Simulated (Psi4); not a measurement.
# CAM-B3LYP/def2-SVP (sweep point 1) run of B2O2 (diboron dioxide)

Aim: the vertical ionisation energy of B2O2 (diboron dioxide) at CAM-B3LYP/def2-SVP (sweep point 1), from 2 runs. Input form: a Python script.

The calculation is run with Psi4 1.11.

### Step 1. The system as given

B2O2: 4 atoms, total charge 0, spin state singlet. SMILES: `O=BB=O`. Geometry: relaxed at GFN2-xTB.

Bond lengths: O1–B2 1.188 Å, B2–B3 1.619 Å, B3–O4 1.188 Å. Angles: O1–B2–B3 179.4°, B2–B3–O4 179.6°.

### Step 2. The energy at CAM-B3LYP/def2-SVP (sweep point 1)

File b2o2.py:

```python
import psi4

psi4.set_memory(1600000000)
psi4.set_num_threads(1)
psi4.set_output_file('psi4.out', False)

mol = psi4.geometry("""
0 1
O     -0.733460     0.451810     1.802120
B     -0.300580     0.189000     0.727450
B      0.295060    -0.182970    -0.731290
O      0.738970    -0.457840    -1.798280
symmetry c1
""")

psi4.set_options({
    'puream': True,
    'scf_type': 'pk',
    'dft_radial_points': 99,
    'dft_spherical_points': 590,
})

e_tot = psi4.energy("cam-b3lyp/def2-SVP", molecule=mol)
print(f'cam-b3lyp/def2-SVP energy: {e_tot:.10f} Eh')
for k, v in sorted(psi4.core.scalar_variables().items()):
    print(f'{k:45s} {v:18.10f}')
```

Run with:

```console
$ python b2o2.py
```

psi4.out:

```text
[...]
  Running in c1 symmetry.
[...]
  Nuclear repulsion =   67.367912062511181
[...]
  Multiplicity = 1
[...]
  Nalpha       = 13
  Nbeta        = 13
[...]
    Number of basis functions: 56
[...]
   @RKS iter   1:  -199.73060658997724   -8.84657e-01   1.51143e-02 ADIIS/DIIS
[...]
   @RKS iter   8:  -200.00554475426401   -5.54168e-08   4.88378e-07 DIIS
[...]
    Orbital Energies [Eh]
    ---------------------
    Doubly Occupied:
       1A    -19.249494     2A    -19.249400     3A     -6.902185
       4A     -6.901827     5A     -1.093271     6A     -1.092550
       7A     -0.605782     8A     -0.525212     9A     -0.515021
      10A     -0.480492    11A     -0.480492    12A     -0.455971
      13A     -0.455970
[...]
  @RKS Final Energy:  -200.00554475426401
   => Energetics <=
    Nuclear Repulsion Energy =             67.3679120625111807
    One-Electron Energy =                -406.0113628820695908
    Two-Electron Energy =                 157.1740365080899551
    DFT Exchange-Correlation Energy =     -18.5361304427955353
    Empirical Dispersion Energy =           0.0000000000000000
    VV10 Nonlocal Energy =                  0.0000000000000000
    Total Energy =                       -200.0055447542640081
[...]
 Multipole Moments:
 ------------------------------------------------------------------------------------
     Multipole            Electronic (a.u.)      Nuclear  (a.u.)        Total (a.u.)
 ------------------------------------------------------------------------------------
 L = 1.  Multiply by 2.5417464519 to convert [e a0] to [Debye]
 Dipole X            :         -0.0148311            0.0062520           -0.0085791
 Dipole Y            :          0.0162292           -0.0068359            0.0093934
 Dipole Z            :         -0.0104137            0.0043532           -0.0060605
 Magnitude           :                                                    0.0140914
[...]
```

On the terminal:

```text
cam-b3lyp/def2-SVP energy: -200.0055447543 Eh
CURRENT ENERGY                                   -200.0055447543
CURRENT REFERENCE ENERGY                         -200.0055447543
DD SOLVATION ENERGY                                 0.0000000000
DFT FUNCTIONAL TOTAL ENERGY                      -200.0055447543
DFT TOTAL ENERGY                                 -200.0055447543
DFT VV10 ENERGY                                     0.0000000000
DFT XC ENERGY                                     -18.5361304428
GRID ELECTRONS ALPHA                               12.9999999601
GRID ELECTRONS BETA                                12.9999999601
GRID ELECTRONS TOTAL                               25.9999999203
NUCLEAR REPULSION ENERGY                           67.3679120625
ONE-ELECTRON ENERGY                              -406.0113628821
PCM POLARIZATION ENERGY                             0.0000000000
PE ENERGY                                           0.0000000000
SCF ITERATION ENERGY                             -200.0055447543
SCF ITERATIONS                                      8.0000000000
SCF TOTAL ENERGY                                 -200.0055447543
TWO-ELECTRON ENERGY                               157.1740365081
XC GRID RADIAL POINTS                              99.0000000000
XC GRID SPHERICAL POINTS                          590.0000000000
XC GRID TOTAL POINTS                           222867.0000000000
```

Wall time 5.7 s (1 thread of Intel Xeon Platinum 8488C (Sapphire Rapids), shared host); peak memory 0.53 GiB.

### Step 3. The doublet cation at the same level

File run.py:

```python
import psi4

psi4.set_memory('1600 MB')
psi4.set_num_threads(1)
psi4.core.set_output_file('b2o2.out', False)

molecule = psi4.geometry("""
1 2
O     -0.733460     0.451810     1.802120
B     -0.300580     0.189000     0.727450
B      0.295060    -0.182970    -0.731290
O      0.738970    -0.457840    -1.798280
symmetry c1
""")

psi4.set_options({
    'basis': 'def2-SVP',
    'reference': 'uks',
    'puream': True,
    'scf_type': 'pk',
    'dft_radial_points': 99,
    'dft_spherical_points': 590,
    'maxiter': 150,
})

E = psi4.energy("cam-b3lyp")
print(f'total energy {E:.8f} hartree = {E * 27.211386:.5f} eV')
```

Run with:

```console
$ python run.py
```

b2o2.out:

```text
[...]
  Running in c1 symmetry.
[...]
  Nuclear repulsion =   67.367912062511181
[...]
  Multiplicity = 2
[...]
  Nalpha       = 13
  Nbeta        = 12
[...]
    Number of basis functions: 56
[...]
   @UKS iter   1:  -199.39156156411840   -5.45612e-01   9.02216e-03 ADIIS/DIIS
[...]
   @UKS iter  11:  -199.50030629688627   -2.25063e-08   6.64925e-07 DIIS
[...]
   @S^2 Observed:                8.109609857E-01
[...]
    Orbital Energies [Eh]
    ---------------------
    Alpha Occupied:
       1A    -19.585404     2A    -19.585190     3A     -7.210033
       4A     -7.209637     5A     -1.428245     6A     -1.427758
       7A     -0.880767     8A     -0.831184     9A     -0.819799
      10A     -0.816514    11A     -0.803335    12A     -0.782499
      13A     -0.765016
    Alpha Virtual:
      14A     -0.314966    15A     -0.304658    16A     -0.150638
      17A     -0.103648    18A     -0.097387    19A     -0.085304
      20A      0.070687    21A      0.073869    22A      0.104898
      23A      0.124855    24A      0.135264    25A      0.139870
[...]
  @UKS Final Energy:  -199.50030629688627
   => Energetics <=
    Nuclear Repulsion Energy =             67.3679120625111807
    One-Electron Energy =                -397.9678033450450130
    Two-Electron Energy =                 149.4109670004225450
    DFT Exchange-Correlation Energy =     -18.3113820147750168
    Empirical Dispersion Energy =           0.0000000000000000
    VV10 Nonlocal Energy =                  0.0000000000000000
    Total Energy =                       -199.5003062968862650
[...]
 Multipole Moments:
 ------------------------------------------------------------------------------------
     Multipole            Electronic (a.u.)      Nuclear  (a.u.)        Total (a.u.)
 ------------------------------------------------------------------------------------
 L = 1.  Multiply by 2.5417464519 to convert [e a0] to [Debye]
 Dipole X            :         -0.0162715            0.0062520           -0.0100195
 Dipole Y            :          0.0181058           -0.0068359            0.0112700
 Dipole Z            :         -0.0095846            0.0043532           -0.0052314
 Magnitude           :                                                    0.0159615
[...]
```

Standard output:

```text
total energy -199.50030630 hartree = -5428.67984 eV
```

Wall time 9.9 s (1 thread of Intel Xeon Platinum 8488C (Sapphire Rapids), shared host); peak memory 0.53 GiB.

### Step 4. Results

At CAM-B3LYP/def2-SVP (sweep point 1):

| quantity | value |
| --- | --- |
| singlet B2O2: total energy | -200.00554 Eh |
| singlet B2O2: dipole moment | 0.04 D |
| singlet B2O2: HOMO energy | -12.41 eV |
| singlet B2O2: LUMO energy | -1.00 eV |
| singlet B2O2: HOMO–LUMO gap | 11.41 eV |
| doublet cation: total energy | -199.50031 Eh |
| doublet cation: HOMO energy (highest over α and β) | -18.81 eV |
| doublet cation: LUMO energy (lowest over α and β) | -15.11 eV |
| doublet cation: ⟨S²⟩ | 0.811 |
| vertical ionisation energy (to the doublet cation) | 13.748 eV |

Removing an electron at fixed nuclei costs 13.75 eV (317 kcal/mol). The negative HOMO energy of the first species, 12.41 eV, lies 1.34 eV below that difference.
